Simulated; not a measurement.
# Te₂ (-2): the potential curve near its minimum, part 2 of 3

The task, for Te₂ (-2): the potential curve near its minimum. Charge -2.

Gaussian bases. Earlier steps stand in the parts before.

### 14 Bond length 2.5776 Å, PBE-D4/def2-QZVPPD

File input.yaml:

```yaml
crystal:
  periodic: [false, false, false]
  atoms:
    - { symbol: Te, position_ang: [0.0, 0.0, 0.0] }
    - { symbol: Te, position_ang: [0.0, 0.0, 2.5776] }
total_charge: -2
basis:
  gaussian: { orbitals: def2-QZVPPD.json }
hamiltonian:
  xc: pbe
  dispersion: d4
```

Run with:

```sh
$ dft run input.yaml --threads 4 --pin off --max-ram 10240MiB --backend cpu --events-out ev --progress --plain --runs-dir out
```

Output, shortened:

```text
Warning: RAYON_NUM_THREADS=4 ignored (pool sized by the plan → 4); use --threads N
[...]
Functional definition: PBE
[...]
866 factors; their error is unknown
[...]
mean field -14586.51195150 eV, -536.0444271246 hartree, gradient 4.0e-6 eV, S^2 0.000000; 14 other end points of the search recorded, 0 dependent functions left out
reference -14586.51197517 eV, -536.0444279948 hartree; 25, 25 occupied and 157, 157 virtual orbitals, 866 factors
Total energy: -14586.58698355 eV, -536.0471845019 hartree
```

Wall time 19 s (4 threads of Arm Neoverse N1, shared host); peak memory 0.38 GiB.

### 15 Bond length 2.6756 Å, PBE-D4/def2-QZVPPD

Changes to input.yaml since step 14:

```diff
@@ -4,3 +4,3 @@
     - { symbol: Te, position_ang: [0.0, 0.0, 0.0] }
-    - { symbol: Te, position_ang: [0.0, 0.0, 2.5776] }
+    - { symbol: Te, position_ang: [0.0, 0.0, 2.6756] }
 total_charge: -2
```

Run with:

```sh
$ dft run input.yaml --threads 4 --pin off --max-ram 10240MiB --backend cpu --events-out ev --progress --plain --runs-dir out
```

Output, shortened:

```text
Warning: RAYON_NUM_THREADS=4 ignored (pool sized by the plan → 4); use --threads N
[...]
[... 1 set-up line as earlier in the session ...]
[...]
866 factors; their error is unknown
[...]
mean field -14586.67225978 eV, -536.0503183454 hartree, gradient 1.5e-6 eV, S^2 0.000000; 16 other end points of the search recorded, 0 dependent functions left out
reference -14586.67228415 eV, -536.0503192408 hartree; 25, 25 occupied and 157, 157 virtual orbitals, 866 factors
Total energy: -14586.74690814 eV, -536.0530616219 hartree
```

Run time: 25 s. Hardware: 4 threads of Arm Neoverse N1, shared host; peak memory 0.39 GiB.

### 16 Bond length 2.7457 Å, PBE-D4/def2-QZVPPD

Changes to input.yaml since step 15:

```diff
@@ -4,3 +4,3 @@
     - { symbol: Te, position_ang: [0.0, 0.0, 0.0] }
-    - { symbol: Te, position_ang: [0.0, 0.0, 2.6756] }
+    - { symbol: Te, position_ang: [0.0, 0.0, 2.7457] }
 total_charge: -2
```

Run with:

```sh
$ dft run input.yaml --threads 4 --pin off --max-ram 10240MiB --backend cpu --events-out ev --progress --plain --runs-dir out
```

Output, shortened:

```text
Warning: RAYON_NUM_THREADS=4 ignored (pool sized by the plan → 4); use --threads N
[...]
[... 1 set-up line as earlier in the session ...]
[...]
866 factors; their error is unknown
[...]
mean field -14586.72830083 eV, -536.0523778161 hartree, gradient 4.2e-6 eV, S^2 0.000000; 8 other end points of the search recorded, 0 dependent functions left out
reference -14586.72832646 eV, -536.0523787580 hartree; 25, 25 occupied and 157, 157 virtual orbitals, 866 factors
Total energy: -14586.80262437 eV, -536.0551091555 hartree
```

It took 13 s on 4 threads of Arm Neoverse N1, shared host; peak memory 0.39 GiB.

### 17 Bond length 2.8017 Å, PBE-D4/def2-QZVPPD

Changes to input.yaml since step 16:

```diff
@@ -4,3 +4,3 @@
     - { symbol: Te, position_ang: [0.0, 0.0, 0.0] }
-    - { symbol: Te, position_ang: [0.0, 0.0, 2.7457] }
+    - { symbol: Te, position_ang: [0.0, 0.0, 2.8017] }
 total_charge: -2
```

Run with:

```sh
$ dft run input.yaml --threads 4 --pin off --max-ram 10240MiB --backend cpu --events-out ev --progress --plain --runs-dir out
```

Output, shortened:

```text
Warning: RAYON_NUM_THREADS=4 ignored (pool sized by the plan → 4); use --threads N
[...]
[... 1 set-up line as earlier in the session ...]
[...]
866 factors; their error is unknown
[...]
mean field -14586.74517394 eV, -536.0529978913 hartree, gradient 3.2e-6 eV, S^2 0.000000; 7 other end points of the search recorded, 0 dependent functions left out
reference -14586.74519959 eV, -536.0529988339 hartree; 25, 25 occupied and 157, 157 virtual orbitals, 866 factors
Total energy: -14586.81920231 eV, -536.0557183836 hartree
```

Wall time 11 s (4 threads of Arm Neoverse N1, shared host); peak memory 0.36 GiB.

### 18 Bond length 2.8717 Å, PBE-D4/def2-QZVPPD

Changes to input.yaml since step 17:

```diff
@@ -4,3 +4,3 @@
     - { symbol: Te, position_ang: [0.0, 0.0, 0.0] }
-    - { symbol: Te, position_ang: [0.0, 0.0, 2.8017] }
+    - { symbol: Te, position_ang: [0.0, 0.0, 2.8717] }
 total_charge: -2
```

Run with:

```sh
$ dft run input.yaml --threads 4 --pin off --max-ram 10240MiB --backend cpu --events-out ev --progress --plain --runs-dir out
```

Output, shortened:

```text
Warning: RAYON_NUM_THREADS=4 ignored (pool sized by the plan → 4); use --threads N
[...]
[... 1 set-up line as earlier in the session ...]
[...]
866 factors; their error is unknown
[...]
mean field -14586.73895475 eV, -536.0527693404 hartree, gradient 2.4e-6 eV, S^2 0.000000; 10 other end points of the search recorded, 0 dependent functions left out
reference -14586.73898043 eV, -536.0527702840 hartree; 25, 25 occupied and 157, 157 virtual orbitals, 866 factors
Total energy: -14586.81256571 eV, -536.0554744930 hartree
```

Wall time 13 s (4 threads of Arm Neoverse N1, shared host); peak memory 0.36 GiB.

### 19 Bond length 2.9558 Å, PBE-D4/def2-QZVPPD

Changes to input.yaml since step 18:

```diff
@@ -4,3 +4,3 @@
     - { symbol: Te, position_ang: [0.0, 0.0, 0.0] }
-    - { symbol: Te, position_ang: [0.0, 0.0, 2.8717] }
+    - { symbol: Te, position_ang: [0.0, 0.0, 2.9558] }
 total_charge: -2
```

Run with:

```sh
$ dft run input.yaml --threads 4 --pin off --max-ram 10240MiB --backend cpu --events-out ev --progress --plain --runs-dir out
```

Output, shortened:

```text
Warning: RAYON_NUM_THREADS=4 ignored (pool sized by the plan → 4); use --threads N
[...]
[... 1 set-up line as earlier in the session ...]
[...]
866 factors; their error is unknown
[...]
mean field -14586.70120407 eV, -536.0513820285 hartree, gradient 8.0e-6 eV, S^2 0.000000; 8 other end points of the search recorded, 0 dependent functions left out
reference -14586.70123005 eV, -536.0513829831 hartree; 25, 25 occupied and 157, 157 virtual orbitals, 866 factors
Total energy: -14586.77423251 eV, -536.0540657741 hartree
```

Run time: 9.7 s. Hardware: 4 threads of Arm Neoverse N1, shared host; peak memory 0.37 GiB.

### 20 Bond length 3.0538 Å, PBE-D4/def2-QZVPPD

Changes to input.yaml since step 19:

```diff
@@ -4,3 +4,3 @@
     - { symbol: Te, position_ang: [0.0, 0.0, 0.0] }
-    - { symbol: Te, position_ang: [0.0, 0.0, 2.9558] }
+    - { symbol: Te, position_ang: [0.0, 0.0, 3.0538] }
 total_charge: -2
```

Run with:

```sh
$ dft run input.yaml --threads 4 --pin off --max-ram 10240MiB --backend cpu --events-out ev --progress --plain --runs-dir out
```

Output, shortened:

```text
Warning: RAYON_NUM_THREADS=4 ignored (pool sized by the plan → 4); use --threads N
[...]
[... 1 set-up line as earlier in the session ...]
[...]
866 factors; their error is unknown
[...]
mean field -14586.62816116 eV, -536.0486977509 hartree, gradient 2.2e-5 eV, S^2 0.000000; 11 other end points of the search recorded, 0 dependent functions left out
reference -14586.62818787 eV, -536.0486987325 hartree; 25, 25 occupied and 157, 157 virtual orbitals, 866 factors
Total energy: -14586.70037310 eV, -536.0513514910 hartree
```

Run time: 12 s. Hardware: 4 threads of Arm Neoverse N1, shared host; peak memory 0.37 GiB.

### 21 Bond length 3.1939 Å, PBE-D4/def2-QZVPPD

Changes to input.yaml since step 20:

```diff
@@ -4,3 +4,3 @@
     - { symbol: Te, position_ang: [0.0, 0.0, 0.0] }
-    - { symbol: Te, position_ang: [0.0, 0.0, 3.0538] }
+    - { symbol: Te, position_ang: [0.0, 0.0, 3.1939] }
 total_charge: -2
```

Run with:

```sh
$ dft run input.yaml --threads 4 --pin off --max-ram 10240MiB --backend cpu --events-out ev --progress --plain --runs-dir out
```

Output, shortened:

```text
Warning: RAYON_NUM_THREADS=4 ignored (pool sized by the plan → 4); use --threads N
[...]
[... 1 set-up line as earlier in the session ...]
[...]
866 factors; their error is unknown
[...]
mean field -14586.49159699 eV, -536.0436791101 hartree, gradient 5.4e-6 eV, S^2 0.000000; 10 other end points of the search recorded, 0 dependent functions left out
reference -14586.49162495 eV, -536.0436801377 hartree; 25, 25 occupied and 157, 157 virtual orbitals, 866 factors
Total energy: -14586.56222372 eV, -536.0462745947 hartree
```

Run time: 9.9 s. Hardware: 4 threads of Arm Neoverse N1, shared host; peak memory 0.36 GiB.

### 22 Bond length 2.4655 Å, r2SCAN-D4/def2-QZVPPD

File input.yaml:

```yaml
crystal:
  periodic: [false, false, false]
  atoms:
    - { symbol: Te, position_ang: [0.0, 0.0, 0.0] }
    - { symbol: Te, position_ang: [0.0, 0.0, 2.4655] }
total_charge: -2
basis:
  gaussian: { orbitals: def2-QZVPPD.json }
hamiltonian:
  xc: r2scan
  dispersion: d4
```

Run with:

```sh
$ dft run input.yaml --threads 4 --pin off --max-ram 10240MiB --backend cpu --events-out ev --progress --plain --runs-dir out
```

Output, shortened:

```text
Warning: RAYON_NUM_THREADS=4 ignored (pool sized by the plan → 4); use --threads N
[...]
Functional definition: r2SCAN
[...]
866 factors; their error is unknown
[...]
mean field -14592.14838160 eV, -536.2515621105 hartree, gradient 1.9e-5 eV, S^2 0.000000; 10 other end points of the search recorded, 0 dependent functions left out
reference -14592.14838912 eV, -536.2515623866 hartree; 25, 25 occupied and 157, 157 virtual orbitals, 866 factors
Total energy: -14592.16081998 eV, -536.2520192125 hartree
```

Wall time 42 s (4 threads of Arm Neoverse N1, shared host); peak memory 0.4 GiB.

### 23 Bond length 2.5776 Å, r2SCAN-D4/def2-QZVPPD

Changes to input.yaml since step 22:

```diff
@@ -4,3 +4,3 @@
     - { symbol: Te, position_ang: [0.0, 0.0, 0.0] }
-    - { symbol: Te, position_ang: [0.0, 0.0, 2.4655] }
+    - { symbol: Te, position_ang: [0.0, 0.0, 2.5776] }
 total_charge: -2
```

Run with:

```sh
$ dft run input.yaml --threads 4 --pin off --max-ram 10240MiB --backend cpu --events-out ev --progress --plain --runs-dir out
```

Output, shortened:

```text
Warning: RAYON_NUM_THREADS=4 ignored (pool sized by the plan → 4); use --threads N
[...]
[... 1 set-up line as earlier in the session ...]
[...]
866 factors; their error is unknown
[...]
mean field -14592.50262417 eV, -536.2645802849 hartree, gradient 1.4e-6 eV, S^2 0.000000; 17 other end points of the search recorded, 0 dependent functions left out
reference -14592.50263201 eV, -536.2645805727 hartree; 25, 25 occupied and 157, 157 virtual orbitals, 866 factors
Total energy: -14592.51504631 eV, -536.2650367898 hartree
```

Wall time 51 s (4 threads of Arm Neoverse N1, shared host); peak memory 0.4 GiB.

### 24 Bond length 2.6756 Å, r2SCAN-D4/def2-QZVPPD

Changes to input.yaml since step 23:

```diff
@@ -4,3 +4,3 @@
     - { symbol: Te, position_ang: [0.0, 0.0, 0.0] }
-    - { symbol: Te, position_ang: [0.0, 0.0, 2.5776] }
+    - { symbol: Te, position_ang: [0.0, 0.0, 2.6756] }
 total_charge: -2
```

Run with:

```sh
$ dft run input.yaml --threads 4 --pin off --max-ram 10240MiB --backend cpu --events-out ev --progress --plain --runs-dir out
```

Output, shortened:

```text
Warning: RAYON_NUM_THREADS=4 ignored (pool sized by the plan → 4); use --threads N
[...]
[... 1 set-up line as earlier in the session ...]
[...]
866 factors; their error is unknown
[...]
mean field -14592.66215626 eV, -536.2704429810 hartree, gradient 1.8e-6 eV, S^2 0.000000; 6 other end points of the search recorded, 0 dependent functions left out
reference -14592.66216446 eV, -536.2704432824 hartree; 25, 25 occupied and 157, 157 virtual orbitals, 866 factors
Total energy: -14592.67456087 eV, -536.2708988420 hartree
```

It took 23 s on 4 threads of Arm Neoverse N1, shared host; peak memory 0.42 GiB.

### 25 Bond length 2.7457 Å, r2SCAN-D4/def2-QZVPPD

Changes to input.yaml since step 24:

```diff
@@ -4,3 +4,3 @@
     - { symbol: Te, position_ang: [0.0, 0.0, 0.0] }
-    - { symbol: Te, position_ang: [0.0, 0.0, 2.6756] }
+    - { symbol: Te, position_ang: [0.0, 0.0, 2.7457] }
 total_charge: -2
```

Run with:

```sh
$ dft run input.yaml --threads 4 --pin off --max-ram 10240MiB --backend cpu --events-out ev --progress --plain --runs-dir out
```

Output, shortened:

```text
Warning: RAYON_NUM_THREADS=4 ignored (pool sized by the plan → 4); use --threads N
[...]
[... 1 set-up line as earlier in the session ...]
[...]
866 factors; their error is unknown
[...]
mean field -14592.71367261 eV, -536.2723361719 hartree, gradient 2.2e-6 eV, S^2 0.000000; 4 other end points of the search recorded, 0 dependent functions left out
reference -14592.71368105 eV, -536.2723364821 hartree; 25, 25 occupied and 157, 157 virtual orbitals, 866 factors
Total energy: -14592.72606236 eV, -536.2727914868 hartree
```

It took 15 s on 4 threads of Arm Neoverse N1, shared host; peak memory 0.39 GiB.

### 26 Bond length 2.8017 Å, r2SCAN-D4/def2-QZVPPD

Changes to input.yaml since step 25:

```diff
@@ -4,3 +4,3 @@
     - { symbol: Te, position_ang: [0.0, 0.0, 0.0] }
-    - { symbol: Te, position_ang: [0.0, 0.0, 2.7457] }
+    - { symbol: Te, position_ang: [0.0, 0.0, 2.8017] }
 total_charge: -2
```

Run with:

```sh
$ dft run input.yaml --threads 4 --pin off --max-ram 10240MiB --backend cpu --events-out ev --progress --plain --runs-dir out
```

Output, shortened:

```text
Warning: RAYON_NUM_THREADS=4 ignored (pool sized by the plan → 4); use --threads N
[...]
[... 1 set-up line as earlier in the session ...]
[...]
866 factors; their error is unknown
[...]
mean field -14592.72619338 eV, -536.2727963015 hartree, gradient 1.2e-5 eV, S^2 0.000000; 4 other end points of the search recorded, 0 dependent functions left out
reference -14592.72620201 eV, -536.2727966190 hartree; 25, 25 occupied and 157, 157 virtual orbitals, 866 factors
Total energy: -14592.73856967 eV, -536.2732511218 hartree
```

It took 13 s on 4 threads of Arm Neoverse N1, shared host; peak memory 0.39 GiB.

### 27 Bond length 2.8717 Å, r2SCAN-D4/def2-QZVPPD

Changes to input.yaml since step 26:

```diff
@@ -4,3 +4,3 @@
     - { symbol: Te, position_ang: [0.0, 0.0, 0.0] }
-    - { symbol: Te, position_ang: [0.0, 0.0, 2.8017] }
+    - { symbol: Te, position_ang: [0.0, 0.0, 2.8717] }
 total_charge: -2
```

Run with:

```sh
$ dft run input.yaml --threads 4 --pin off --max-ram 10240MiB --backend cpu --events-out ev --progress --plain --runs-dir out
```

Output, shortened:

```text
Warning: RAYON_NUM_THREADS=4 ignored (pool sized by the plan → 4); use --threads N
[...]
[... 1 set-up line as earlier in the session ...]
[...]
866 factors; their error is unknown
[...]
mean field -14592.71401535 eV, -536.2723487673 hartree, gradient 1.0e-5 eV, S^2 0.000000; 4 other end points of the search recorded, 0 dependent functions left out
reference -14592.71402423 eV, -536.2723490935 hartree; 25, 25 occupied and 157, 157 virtual orbitals, 866 factors
Total energy: -14592.72637248 eV, -536.2728028833 hartree
```

It took 12 s on 4 threads of Arm Neoverse N1, shared host; peak memory 0.4 GiB.

(Continued in part 3 of 3.)
